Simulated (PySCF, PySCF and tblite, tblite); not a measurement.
# C5H12OSi: a path driven as ring inversion, and NMR exchange, part 2 of 2

PySCF and tblite. Atoms count from 0. Earlier steps stand in the parts before.

### 7 Shieldings, saddle of leg 1: PBE0/pcSseg-1

Job settings and geometry (Å):

```
{"job": {"kind": "nmr", "xc": "PBE0", "basis": "pcSseg-1", "pop": false}, "charge": 0, "multiplicity": 1}
C      2.631053    -0.403186     0.119410
O      1.485509     0.287997     0.533378
C      0.455811     0.369617    -0.443046
C     -0.312322    -0.972575    -0.554154
C     -1.786829    -0.832701    -0.161434
Si    -1.838062     0.659668     1.015848
C     -0.470577     1.503887     0.006340
H      3.071775     0.060007    -0.773875
H      2.424479    -1.457154    -0.103535
H      3.341002    -0.345559     0.942773
H      0.922364     0.617817    -1.411634
H      0.164233    -1.670886     0.136447
H     -0.216664    -1.386598    -1.560213
H     -2.158725    -1.768534     0.250305
H     -2.386837    -0.620156    -1.047930
H     -3.110694     1.385191     0.987276
H     -1.445503     0.334957     2.386920
H      0.120134     2.239011     0.546156
H     -0.890148     1.999197    -0.869032
```

Output:

```text
coarse grid: 15584 points
cycle   1  E = -561.8269660404  dE =  6.973e-01  |g| = 6.328e-01  |ddm| = 3.749e+00
cycle   2  E = -561.7505763839  dE =  7.639e-02  |g| = 8.915e-01  |ddm| = 1.393e+00
cycle   3  E = -561.9116548551  dE = -1.611e-01  |g| = 8.368e-02  |ddm| = 9.088e-01
cycle   4  E = -561.9126202356  dE = -9.654e-04  |g| = 3.958e-02  |ddm| = 8.021e-02
cycle   5  E = -561.9129622516  dE = -3.420e-04  |g| = 6.908e-03  |ddm| = 3.711e-02
cycle   6  E = -561.9129720604  dE = -9.809e-06  |g| = 2.498e-03  |ddm| = 8.595e-03
final grid: 143640 points
cycle   7  E = -561.9665047255  dE = -2.813e-05  |g| = 1.294e-02  |ddm| = 2.884e-02
cycle   8  E = -561.9664679524  dE =  3.677e-05  |g| = 1.875e-02  |ddm| = 2.364e-02
cycle   9  E = -561.9665401274  dE = -7.218e-05  |g| = 1.251e-03  |ddm| = 1.428e-02
cycle  10  E = -561.9665404564  dE = -3.290e-07  |g| = 2.606e-04  |ddm| = 1.453e-03
cycle  11  E = -561.9665404701  dE = -1.367e-08  |g| = 7.993e-05  |ddm| = 3.380e-04
cycle  12  E = -561.9665404714  dE = -1.377e-09  |g| = 2.346e-05  |ddm| = 8.027e-05
cycle  13  E = -561.9665404716  dE = -1.270e-10  |g| = 2.829e-06  |ddm| = 2.020e-05
converged SCF energy = -561.9665404716

GIAO shielding tensors (ppm)
atom      isotropic    diamagn.    paramagn.     s11        s22        s33       span
  0 C      128.733     244.060    -115.327     93.823    109.353    183.024     89.200
  1 O      266.994     399.124    -132.130    207.939    266.236    326.807    118.868
  2 C      101.407     248.331    -146.924     77.377     88.963    137.879     60.502
  3 C      152.090     250.641     -98.551    134.121    145.833    176.315     42.194
  4 C      175.575     250.916     -75.341    154.241    179.031    193.454     39.214
  5 Si     384.867     879.535    -494.668    340.662    386.426    427.514     86.852
  6 C      165.339     250.695     -85.355    140.984    164.002    191.032     50.048
  7 H       28.660      29.213      -0.553     24.663     26.215     35.102     10.439
  8 H       28.315      30.201      -1.885     23.825     26.743     34.378     10.552
  9 H       28.028      28.583      -0.556     23.726     25.429     34.929     11.203
 10 H       27.811      33.550      -5.739     25.649     26.572     31.211      5.562
 11 H       29.956      33.103      -3.147     24.111     30.580     35.177     11.066
 12 H       29.373      32.183      -2.810     23.629     28.818     35.672     12.043
 13 H       30.591      29.544       1.047     25.358     27.721     38.695     13.338
 14 H       30.897      30.428       0.469     25.818     28.125     38.748     12.930
 15 H       27.493      28.647      -1.154     24.284     24.425     33.771      9.487
 16 H       27.585      28.951      -1.366     24.274     25.222     33.260      8.986
 17 H       30.539      30.766      -0.226     25.791     28.779     37.049     11.258
 18 H       30.689      30.932      -0.243     26.009     27.955     38.101     12.091
```

It took 19 s on 1 thread of Intel Xeon 6975P-C, shared host; peak memory 0.85 GiB.

Key values: HOMO -7.17 eV, LUMO 1.05 eV; dipole 1.48 D.

### 8 Shieldings, end: PBE0/pcSseg-1

Job settings and geometry (Å):

```
{"job": {"kind": "nmr", "xc": "PBE0", "basis": "pcSseg-1", "pop": false}, "charge": 0, "multiplicity": 1}
C      2.699680    -0.288259    -0.583788
O      1.797164     0.390475     0.247025
C      0.443119     0.325201    -0.159525
C     -0.206885    -1.045747     0.076717
C     -1.709422    -0.908755    -0.166860
Si    -2.156046     0.800747     0.550515
C     -0.341944     1.361674     0.646951
H      2.593067     0.028611    -1.629470
H      2.571298    -1.375656    -0.531536
H      3.696683    -0.031094    -0.229588
H      0.376226     0.563637    -1.235712
H     -0.017691    -1.331752     1.113524
H      0.231803    -1.807898    -0.570856
H     -2.247631    -1.743802     0.277448
H     -1.909044    -0.940781    -1.238873
H     -2.964011     1.604045    -0.371911
H     -2.797410     0.726241     1.865590
H      0.031897     1.330669     1.670216
H     -0.146736     2.363574     0.271442
```

Output:

```text
coarse grid: 15584 points
cycle   1  E = -561.8348139102  dE =  7.040e-01  |g| = 6.247e-01  |ddm| = 3.739e+00
cycle   2  E = -561.7674492697  dE =  6.736e-02  |g| = 8.604e-01  |ddm| = 1.390e+00
cycle   3  E = -561.9174517932  dE = -1.500e-01  |g| = 8.295e-02  |ddm| = 9.034e-01
cycle   4  E = -561.9183989584  dE = -9.472e-04  |g| = 3.958e-02  |ddm| = 8.138e-02
cycle   5  E = -561.9187420623  dE = -3.431e-04  |g| = 6.522e-03  |ddm| = 3.775e-02
cycle   6  E = -561.9187509840  dE = -8.922e-06  |g| = 2.401e-03  |ddm| = 8.355e-03
final grid: 143640 points
cycle   7  E = -561.9727666545  dE = -3.927e-05  |g| = 1.292e-02  |ddm| = 3.221e-02
cycle   8  E = -561.9727296386  dE =  3.702e-05  |g| = 1.883e-02  |ddm| = 2.380e-02
cycle   9  E = -561.9728018599  dE = -7.222e-05  |g| = 1.288e-03  |ddm| = 1.454e-02
cycle  10  E = -561.9728022018  dE = -3.419e-07  |g| = 2.973e-04  |ddm| = 1.539e-03
cycle  11  E = -561.9728022205  dE = -1.867e-08  |g| = 7.770e-05  |ddm| = 3.808e-04
cycle  12  E = -561.9728022218  dE = -1.246e-09  |g| = 2.766e-05  |ddm| = 8.042e-05
cycle  13  E = -561.9728022219  dE = -1.733e-10  |g| = 2.621e-06  |ddm| = 2.295e-05
converged SCF energy = -561.9728022219

GIAO shielding tensors (ppm)
atom      isotropic    diamagn.    paramagn.     s11        s22        s33       span
  0 C      127.276     244.400    -117.123     93.991    104.807    183.031     89.040
  1 O      283.091     396.741    -113.650    243.542    271.156    334.574     91.032
  2 C       98.082     247.587    -149.505     61.988     82.195    150.064     88.076
  3 C      154.138     251.575     -97.438    134.711    156.956    170.745     36.034
  4 C      180.738     251.992     -71.254    165.430    177.849    198.936     33.506
  5 Si     387.407     879.660    -492.253    346.860    383.168    432.192     85.332
  6 C      168.870     251.525     -82.655    145.087    163.356    198.167     53.080
  7 H       28.544      29.598      -1.054     24.879     25.902     34.851      9.972
  8 H       28.090      30.137      -2.047     23.576     26.386     34.307     10.731
  9 H       27.815      28.171      -0.356     23.648     25.202     34.594     10.946
 10 H       28.392      34.093      -5.701     26.266     28.496     30.413      4.146
 11 H       30.752      33.150      -2.397     26.653     29.656     35.949      9.296
 12 H       29.249      32.910      -3.662     23.393     29.355     34.998     11.604
 13 H       30.663      29.583       1.080     25.811     27.547     38.631     12.819
 14 H       31.073      31.034       0.039     26.129     28.268     38.822     12.692
 15 H       27.539      28.567      -1.028     24.311     24.766     33.539      9.227
 16 H       27.537      28.548      -1.011     24.348     24.755     33.509      9.161
 17 H       30.699      31.378      -0.679     26.134     29.289     36.674     10.539
 18 H       30.342      30.606      -0.264     25.787     27.932     37.307     11.520
```

Wall time 19 s (1 thread of Intel Xeon 6975P-C, shared host); peak memory 0.85 GiB.

This run: HOMO -7.19 eV, LUMO 0.94 eV; dipole 1.35 D.

### 9 Kinetics and line shapes

Job settings and geometry (Å):

```
{"job": {"smiles": "COC1CC[SiH2]C1", "charge": 0, "mult": 1, "motion": "ring", "what": "5-membered ring", "atoms": [2, 3, 4, 5, 6], "ring": [2, 3, 4, 5, 6], "study": "path", "level": {"kind": "nmr", "xc": "PBE0", "basis": "pcSseg-1"}, "fields": [100, 360, 600], "first": 0, "seed": 861, "kind": "path"}, "charge": 0, "multiplicity": 1}
C      2.290366    -0.670957     0.422537
O      1.239199     0.240004     0.589789
C      0.482255     0.518498    -0.575361
C     -0.374862    -0.675107    -1.012587
C     -1.332778    -1.006825     0.134703
Si    -1.689322     0.676672     0.960530
C     -0.479901     1.625997    -0.160853
H      2.937707    -0.380350    -0.414899
H      1.933421    -1.693118     0.251008
H      2.866567    -0.648918     1.346464
H      1.162930     0.827214    -1.388718
H      0.242998    -1.532107    -1.288730
H     -0.936116    -0.373693    -1.898889
H     -0.846076    -1.682447     0.837211
H     -2.215565    -1.522063    -0.239439
H     -3.075341     1.119253     0.762126
H     -1.320033     0.717728     2.373416
H      0.067635     2.422697     0.335019
H     -0.962887     2.046773    -1.040788
```

Output:

```text
stationary points (kcal/mol above the start)
  n  kind          group   xTB      DFT    lowest mode
  0  minimum      C1       0.00     0.00      50.6
  1  saddle       C1       3.71     5.45     -60.6
  2  minimum      C1       0.36     1.59      67.7

GFN2-xTB energies: T/K, barrier G, reaction G (kcal/mol), k forward, k back (1/s)
 150.00     3.72     0.26   1.17e+07   2.76e+07
 200.00     3.80     0.23   2.93e+08   5.27e+08
 250.00     3.88     0.20   2.09e+09   3.15e+09
 298.15     3.97     0.17   7.62e+09   1.01e+10
 350.00     4.07     0.13   2.09e+10   2.51e+10
 400.00     4.18     0.09   4.36e+10   4.86e+10
 500.00     4.40    -0.00   1.24e+11   1.24e+11

PBE0/pcSseg-1 + D3(BJ) energies: T/K, barrier G, reaction G (kcal/mol), k forward, k back (1/s)
 150.00     5.46     1.49    3.5e+04   5.21e+06
 200.00     5.53     1.47   3.74e+06   1.51e+08
 250.00     5.62     1.44    6.4e+07   1.16e+09
 298.15     5.71     1.40   4.09e+08   4.38e+09
 350.00     5.81     1.36   1.73e+09   1.23e+10
 400.00     5.91     1.32   4.92e+09    2.6e+10
 500.00     6.13     1.23   2.17e+10   7.52e+10
```

Barriers by level (kcal/mol; entropies in cal/(mol K)). Zero-point and thermal terms come from xTB in every row. ΔG‡ leaves symmetry out; the rate counts one path; effective ΔG‡, where given, is the barrier that would give that rate by Eyring's equation alone:

| level | ΔE‡ | with zero-point | ΔH‡ | ΔS‡ | ΔG‡ (298 K) | ΔE of reaction | k at 298 K (1/s) | effective ΔG‡ |
| --- | --- | --- | --- | --- | --- | --- | --- | --- |
| GFN2-xTB | 3.72 | 3.56 | 3.11 | -2.9 | 3.97 | 0.36 | 7.6e+09 | 3.97 |
| PBE0/pcSseg-1 + D3(BJ) | 5.45 | 5.30 | 4.84 | -2.9 | 5.71 | 1.60 | 4.1e+08 | 5.71 |

Sites that the driver pairs across this motion, and where their lines would merge (no couplings; faster rotations or exchange between molecules can average them sooner):

| nucleus | sites: shielding (ppm) | proton frequency (MHz) | spread (Hz) | coalescence (K) | lines at 298 K |
| --- | --- | --- | --- | --- | --- |
| ¹⁷O | O1: 294.9; O1 (end): 283.1 | 600 | 960 | not given | – |
| ¹H | H11: 29.18; H11 (end): 30.75 | 600 | 944 | not given | – |
| ¹H | H12: 30.76; H12 (end): 29.25 | 600 | 908 | not given | – |
| ²⁹Si | Si5: 382.7; Si5 (end): 387.4 | 600 | 562 | not given | – |
| ¹H | H18: 31.14; H18 (end): 30.34 | 600 | 479 | not given | – |
| ¹³C | C2: 101.2; C2 (end): 98.1 | 600 | 470 | not given | – |
| ¹³C | C0: 130.3; C0 (end): 127.3 | 600 | 453 | not given | – |
| ¹³C | C4: 183.7; C4 (end): 180.7 | 600 | 450 | not given | – |

A dash: the driver gave no coalescence for this row (it judged the minor form too scarce).

Rows that set an atom against itself at the end compare its shielding in the two forms.

Lines of quadrupolar nuclei are broad, so their coalescence could hardly be seen.

### 10 Outcome

What follows sums up all 2 parts.

| quantity | value |
| --- | --- |
| barrier (PBE0/pcSseg-1 + D3(BJ)) | ΔE‡ 5.5, ΔG‡(298 K) 5.7 kcal/mol |
| barrier (GFN2-xTB) | ΔE‡ 3.7 kcal/mol |
| rate at 298 K | 4.1e+08 s⁻¹ |
| end of the path | 1.6 kcal/mol from the start |

**Reading.** DFT puts the top 5.5 kcal/mol above the start (xTB: 3.7); the rate from the DFT barrier is 4.1e+08 s⁻¹ at 298 K. An error of 1.4 kcal/mol changes that rate tenfold.
